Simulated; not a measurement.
# ScBr: one candidate structure

Where does ScBr go from the start given, LiPd type (P-6m2, No. 187)?

Method: DFT PBE, scalar-relativistic, plane waves, PAW.

1 further run of the same task is left out (it didn't finish).

**1. Starting point**

The structure is hexagonal, space group P-6m2 (No. 187). The conventional cell has a = 3.401 Å, b = 3.401 Å, c = 5.100 Å, α = 90.00°, β = 90.00°, γ = 120.00°. Sc (site symmetry -6m2) has 6 Br at 3.22 Å and 6 Sc at 3.40 Å as nearest neighbours. Br (site symmetry -6m2) is surrounded by 6 Sc at 3.22 Å.

Structure file:

```
Sc Br
1.0
     3.40098    0.00000    0.00000
    -1.70049    2.94534    0.00000
     0.00000    0.00000    5.09963
Sc Br
1 1
Direct
  0.66667 0.33333 0.00000
  0.00000 0.00000 0.50000
```

This is candidate A: LiPd type (P-6m2, No. 187).

**2. Probe: one point at the start (candidate A)**

Input file input.yaml:

```yaml
crystal:
  lattice:
    - [3.4009845236, 0.0, 0.0]
    - [-1.7004922618, 2.9453389954, 0.0]
    - [0.0, 0.0, 5.0996349296]
  atoms:
    - { symbol: Sc, position: [0.6666666667, 0.3333333333, 0.0] }
    - { symbol: Br, position: [0.0, 0.0, 0.5] }
basis:
  ecutwfc: 420
kpoints:
  mp_grid: { grid: [6, 6, 4] }
hamiltonian:
  xc: pbe
scf:
  occupations: { method: gaussian, width: 0.1 }
  lower_state_search: "off"
output:
  forces: true
  stress: true
  eigenvalues: true
```

On the command line:

```console
> dft run input.yaml --threads 1 --pin off --max-ram 2560MiB --backend cpu --events-out ev --progress --plain --runs-dir out
```

Standard output (excerpt; [...] marks lines left out):

```text
Warning: RAYON_NUM_THREADS=1 ignored (pool sized by the plan → 1); use --threads N
[...]
Pseudopotentials: kind: paw
Pseudopotential: Sc, paw, valence charge 11, recommended cutoff 420 eV (normal), Sc.paw
Pseudopotential: Br, paw, valence charge 7, recommended cutoff 420 eV (normal), Br.paw
Functional definition: PBE
[...]
Crystal: 2 atoms, lattice volume = 51.083 Å³
Basis set: ecut = 420 eV, 989 PW (Γ), exchange–correlation on 48×48×72 points (8 copies of the dense FFT grid, shifted against one another)
Bands: 13, of which v1, the nominal top of the filled ones, is band 9 counted from 1 (8 counted from 0)
Symmetry: 12 space group operations
Space group: P-6m2 (ITA 187), of the structure as read, at distance tolerance 3.7e-5 Å
[...]
SCF converged after 6 iterations
Free energy (F): -4920.308733 eV
[...]
E sigma→0 (E₀):  -4920.307468 eV
Entropy (-TS):   -0.002530 eV (-1.265 meV/atom)
Fermi energy:    8.282646 eV
[...]
--- Forces (eV/Å), atoms counted from 1 ---
  atom   1  Sc     0.00000000    -0.00000000     0.00000000
  atom   2  Br     0.00000000     0.00000000     0.00000000
[...]
--- Stress (GPa, compression-positive) ---
        1.449146       0.000000       0.000000
        0.000000       1.449146       0.000000
        0.000000       0.000000     -14.498909
  P = ⅓ Tr σ = -3.8669 GPa (-38.669 kbar)
--- Band table (eV; the first three rows and the last of 21) ---
  k-point 0: bands = ["-42.3622", "-21.1410", "-20.7705", "-20.7705", "-8.4108", "2.7846", "5.2218", "6.4231", "6.4231", "9.2875", "9.3216", "9.3216", "10.0464"]
[...]
```

Run time: 1.3 s. Hardware: 1 thread of Arm Neoverse V2, shared host; peak memory 0.29 GiB.

From the probe: pressure -3.9 GPa, largest force 0.00 eV/Å, gap on this mesh 0.12 eV. The gap decides the next run's mesh: 12×12×8 points and a smearing of 0.01 eV.

(Continued in part 2 of 3.)
